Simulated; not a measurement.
**Tl: which structure is lowest**

Program: an electronic-structure code. Level of theory: DFT PBE, scalar-relativistic, plane waves, PAW. These are calculated values, not measurements.

**1. Starting point**

The structure is trigonal, space group R-3m (No. 166). The conventional cell has a = 3.724 Å, b = 3.724 Å, c = 7.214 Å, α = 90.00°, β = 90.00°, γ = 120.00°. Tl (site symmetry -3m) has 6 Tl at 3.23 Å as nearest neighbours.

Coordinates:

```
Tl
1.0
     1.86224    1.07516    2.40476
    -1.86224    1.07516    2.40476
     0.00000   -2.15033    2.40476
Tl
1
Direct
  0.00000 0.00000 0.00000
```

This is candidate A: alpha-mercury type (R-3m, No. 166).

(A quick probe on a coarse mesh, which set the mesh and smearing, is not shown.)

**3. Relaxing cell and atoms (candidate A)**

File input.yaml:

```yaml
crystal:
  lattice:
    - [1.8622390739, 1.0751642306, 2.4047635816]
    - [-1.8622390739, 1.0751642306, 2.4047635816]
    - [0.0, -2.1503284611, 2.4047635816]
  atoms:
    - { symbol: Tl, position: [0.0, 0.0, 0.0] }
basis:
  ecutwfc: 420
kpoints:
  mp_grid: { grid: [18, 18, 18] }
hamiltonian:
  xc: pbe
scf:
  occupations: { method: gaussian, width: 0.1 }
output:
  forces: true
  stress: true
  eigenvalues: true
relax:
  adjacent_minimum: "off"
  f_tol: 0.01
  max_steps: 80
  cell: { stress_tol: 0.05 }
```

**Question.** How long does this run take on 1 thread of an Arm CPU, shared host, and how much memory does it need?

About 2.3 min, with a peak of 0.48 GiB.
